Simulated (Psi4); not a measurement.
**GeS (SMILES [S+]#[Ge-]): HF/STO-3G**

Aim: the vertical electron affinity of GeS at HF/STO-3G, from 2 runs. Input form: a QCSchema input.

Program for the calculation: Psi4 1.11.

## 1. Starting point

GeS has 2 atoms, charge 0, and is taken as a singlet. As SMILES, `[S+]#[Ge-]`. Geometry: the measured bond length.

Bond lengths: S1–Ge2 2.012 Å.

## 2. Energy and forces at HF/STO-3G

Input file ges.json:

```json
{
  "schema_name": "qcschema_input",
  "schema_version": 1,
  "molecule": {
    "schema_name": "qcschema_molecule",
    "schema_version": 2,
    "symbols": ["S", "Ge"],
    "geometry": [0.0, 0.0, 0.0, 0.0, 0.0, 3.80229148],
    "molecular_charge": 0,
    "molecular_multiplicity": 1,
    "fix_symmetry": "c1"
  },
  "driver": "gradient",
  "model": {
    "method": "scf",
    "basis": "STO-3G"
  },
  "keywords": {
    "reference": "rhf",
    "puream": true,
    "e_convergence": 1e-09,
    "d_convergence": 1e-08,
    "scf_type": "pk",
    "scf_properties": ["LOWDIN_CHARGES", "QUADRUPOLE", "MULLIKEN_CHARGES"]
  }
}
```

Started as:

```sh
psi4 --qcschema ges.json -n 1 --memory 1600MB
```

stdout (excerpt; [...] marks lines left out):

```text
[...]
  Running in c1 symmetry.
[...]
  Nuclear repulsion =  134.655641918330787
[...]
  Multiplicity = 1
[...]
  Nalpha       = 24
  Nbeta        = 24
[...]
    Number of basis functions: 27
[...]
   @RHF iter   1: -2443.63488064128887   -2.02822e+00   4.11283e-02 DIIS/ADIIS
[...]
   @RHF iter  10: -2444.90746064631594   -2.49656e-10   8.60900e-09 DIIS
[...]
    Orbital Energies [Eh]
    ---------------------
    Doubly Occupied:
       1A   -400.457570     2A    -90.620729     3A    -50.307527
       4A    -45.370442     5A    -45.370442     6A    -45.369214
       7A     -8.544809     8A     -6.416608     9A     -6.175783
      10A     -6.173057    11A     -6.173057    12A     -4.456091
      13A     -4.456091    14A     -4.453374    15A     -0.824987
      16A     -0.593216    17A     -0.593216    18A     -0.589018
      19A     -0.589018    20A     -0.579587    21A     -0.446204
      22A     -0.240364    23A     -0.236245    24A     -0.236245
[...]
  @RHF Final Energy: -2444.90746064631594
   => Energetics <=
    Nuclear Repulsion Energy =            134.6556419183307867
    One-Electron Energy =               -3700.5804148293800608
    Two-Electron Energy =                1121.0173122647329365
    Total Energy =                      -2444.9074606463163946
[...]
 Multipole Moments:
 ------------------------------------------------------------------------------------
     Multipole            Electronic (a.u.)      Nuclear  (a.u.)        Total (a.u.)
 ------------------------------------------------------------------------------------
 L = 1.  Multiply by 2.5417464519 to convert [e a0] to [Debye]
 Dipole X            :          0.0000000            0.0000000            0.0000000
 Dipole Y            :         -0.0000000            0.0000000           -0.0000000
 Dipole Z            :          6.2257233           -5.7319003            0.4938230
 Magnitude           :                                                    0.4938230
 L = 2.  Multiply by 1.3450342976 to convert [e a0^2] to [Debye ang]
 Quadrupole XX       :        -18.0494834            0.0000000          -18.0494834
 Quadrupole XY       :         -0.0000000            0.0000000           -0.0000000
[...]
  Mulliken Charges: (a.u.)
   Center  Symbol    Alpha    Beta     Spin     Total
       1     S     8.10913  8.10913  0.00000 -0.21825
       2    GE    15.89087 15.89087  0.00000  0.21825
   Total alpha = 24.00000, Total beta = 24.00000, Total charge = -0.00000
  Lowdin Charges: (a.u.)
   Center  Symbol    Alpha    Beta     Spin     Total
       1     S     8.07748  8.07748  0.00000 -0.15496
       2    GE    15.92252 15.92252  0.00000  0.15496
  Total alpha = 24.00000, Total beta = 24.00000, Total charge = -0.00000
[...]
  -Total Gradient:
     Atom            X                  Y                   Z
    ------   -----------------  -----------------  -----------------
       1       -0.000000000000    -0.000000000000    -0.091722305393
       2        0.000000000000     0.000000000000     0.091722305269
[...]
```

The result, in JSON:

```text
{
 "driver": "gradient",
 "model": {
  "method": "scf",
  "basis": "STO-3G"
 },
 "success": true,
 "return_result": [-1.0132685019544272e-15, -1.4459187926419293e-15, -0.09172230539333592, 1.0132685019544582e-15, 1.4459187926420658e-15, 0.09172230526904801],
 "properties": {
  "calcinfo_nbasis": 27,
  "calcinfo_nmo": 27,
  "calcinfo_nalpha": 24,
  "calcinfo_nbeta": 24,
  "calcinfo_natom": 2,
  "nuclear_repulsion_energy": 134.6556419183308,
  "return_energy": -2444.907460646316,
  "return_gradient": [-1.0132685019544272e-15, -1.4459187926419293e-15, -0.09172230539333592, 1.0132685019544582e-15, 1.4459187926420658e-15, 0.09172230526904801],
  "scf_one_electron_energy": -3700.58041482938,
  "scf_two_electron_energy": 1121.017312264733,
  "scf_dipole_moment": [2.2062395236263006e-14, -3.5256643442797737e-15, 0.4938229566438981],
  "scf_total_energy": -2444.907460646316,
  "scf_total_gradient": [-1.0132685019544272e-15, -1.4459187926419293e-15, -0.09172230539333592, 1.0132685019544582e-15, 1.4459187926420658e-15, 0.09172230526904801],
  "scf_iterations": 10
 }
}
```

It took 1.9 s on 1 thread of Intel Xeon 6975P-C (Granite Rapids), shared host; peak memory 0.2 GiB.

## 3. The doublet anion: the energy at UHF/STO-3G

Input file input.json:

```json
{
 "schema_name": "qcschema_input",
 "schema_version": 1,
 "molecule": {
  "schema_name": "qcschema_molecule",
  "schema_version": 2,
  "symbols": ["S", "Ge"],
  "geometry": [0.0, 0.0, 0.0, 0.0, 0.0, 3.80229148],
  "molecular_charge": -1,
  "molecular_multiplicity": 2,
  "fix_symmetry": "c1",
  "fix_com": true,
  "fix_orientation": true
 },
 "driver": "energy",
 "model": {
  "method": "hf",
  "basis": "STO-3G"
 },
 "keywords": {
  "reference": "uhf",
  "puream": true,
  "e_convergence": 1e-09,
  "d_convergence": 1e-08,
  "scf_type": "pk",
  "maxiter": 100,
  "scf_properties": ["DIPOLE", "LOWDIN_CHARGES", "WIBERG_LOWDIN_INDICES"]
 }
}
```

Started as:

```sh
psi4 --qcschema input.json -n 1 --memory 1600MB
```

stdout (excerpt; [...] marks lines left out):

```text
[...]
  Running in c1 symmetry.
[...]
  Nuclear repulsion =  134.655641918330787
[...]
  Multiplicity = 2
[...]
  Nalpha       = 25
  Nbeta        = 24
[...]
    Number of basis functions: 27
[...]
   @UHF iter   1: -2443.83199384621867   -2.22534e+00   3.20086e-02 DIIS/ADIIS
[...]
   @UHF iter  23: -2444.71669504433794   -4.82032e-11   3.01510e-09 DIIS
[...]
   @S^2 Observed:                1.042122751E+00
[...]
    Orbital Energies [Eh]
    ---------------------
    Alpha Occupied:
       1A   -400.017199     2A    -90.238667     3A    -49.873665
       4A    -44.937670     5A    -44.937233     6A    -44.934998
       7A     -8.180643     8A     -5.999584     9A     -5.812789
      10A     -5.812267    11A     -5.800257    12A     -4.042895
      13A     -4.042727    14A     -4.037008    15A     -0.500288
      16A     -0.192561    17A     -0.170820    18A     -0.170410
      19A     -0.170291    20A     -0.169878    21A     -0.156233
      22A      0.007482    23A      0.058693    24A      0.100419
      25A      0.190687
    Alpha Virtual:
[...]
  @UHF Final Energy: -2444.71669504433794
   => Energetics <=
    Nuclear Repulsion Energy =            134.6556419183307867
    One-Electron Energy =               -3718.9771267585147143
    Two-Electron Energy =                1139.6047897958458179
    Total Energy =                      -2444.7166950443379392
  UHF NO Occupations:
  HONO-2 :   23  A 1.9970153
  HONO-1 :   24  A 1.8448892
  HONO-0 :   25  A 1.0000000
  LUNO+0 :   26  A 0.1551108
  LUNO+1 :   27  A 0.0029847
[...]
 Multipole Moments:
 ------------------------------------------------------------------------------------
     Multipole            Electronic (a.u.)      Nuclear  (a.u.)        Total (a.u.)
 ------------------------------------------------------------------------------------
 L = 1.  Multiply by 2.5417464519 to convert [e a0] to [Debye]
 Dipole X            :          0.0000000            0.0000000            0.0000000
 Dipole Y            :         -0.0000000            0.0000000           -0.0000000
 Dipole Z            :       -124.0368623          121.6733274           -2.3635349
 Magnitude           :                                                    2.3635349
[...]
```

The result, in JSON:

```text
{
 "driver": "energy",
 "model": {
  "method": "hf",
  "basis": "STO-3G"
 },
 "success": true,
 "return_result": -2444.716695044338,
 "properties": {
  "calcinfo_nbasis": 27,
  "calcinfo_nmo": 27,
  "calcinfo_nalpha": 25,
  "calcinfo_nbeta": 24,
  "calcinfo_natom": 2,
  "nuclear_repulsion_energy": 134.6556419183308,
  "return_energy": -2444.716695044338,
  "scf_one_electron_energy": -3718.9771267585147,
  "scf_two_electron_energy": 1139.6047897958458,
  "scf_dipole_moment": [6.402107826094279e-15, -2.558041628978652e-15, -2.3635349297277344],
  "scf_total_energy": -2444.716695044338,
  "scf_iterations": 23
 }
}
```

Run time: 1.3 s. Hardware: 1 thread of Intel Xeon 6975P-C (Granite Rapids), shared host; peak memory 0.2 GiB.

## 4. What came out

Level: HF/STO-3G.

| quantity | value |
| --- | --- |
| singlet GeS: total energy | -2444.90746 Eh |
| singlet GeS: dipole moment | 1.26 D |
| singlet GeS: HOMO energy | -6.43 eV |
| singlet GeS: LUMO energy | 5.41 eV |
| singlet GeS: HOMO–LUMO gap | 11.84 eV |
| singlet GeS: largest force on an atom | 4.717 eV/Å |
| doublet anion: total energy | -2444.71670 Eh |
| doublet anion: HOMO energy (highest over α and β) | 5.19 eV |
| doublet anion: LUMO energy (lowest over α and β) | 13.82 eV |
| doublet anion: ⟨S²⟩ | 1.042 |
| vertical electron affinity (to the doublet anion) | -5.191 eV |

In words: The anion lies 5.19 eV (120 kcal/mol) above the neutral: the electron isn't bound at this level, and such a value depends on the basis. Without diffuse functions anions come out too high. Hartree–Fock misses the correlation that binds many anions. The largest force (singlet GeS) is 4.72 eV/Å: the shape isn't a stationary point for this species at this level. In a minimal basis such a difference can be off by several eV, whatever the method. ⟨S²⟩ (doublet anion) is 1.04 where a pure doublet has 0.75: the reference is spin-contaminated. The HOMO (doublet anion) lies at positive energy, 5.19 eV: the electron is unbound at this level or held by a compact basis; values depend on the basis.
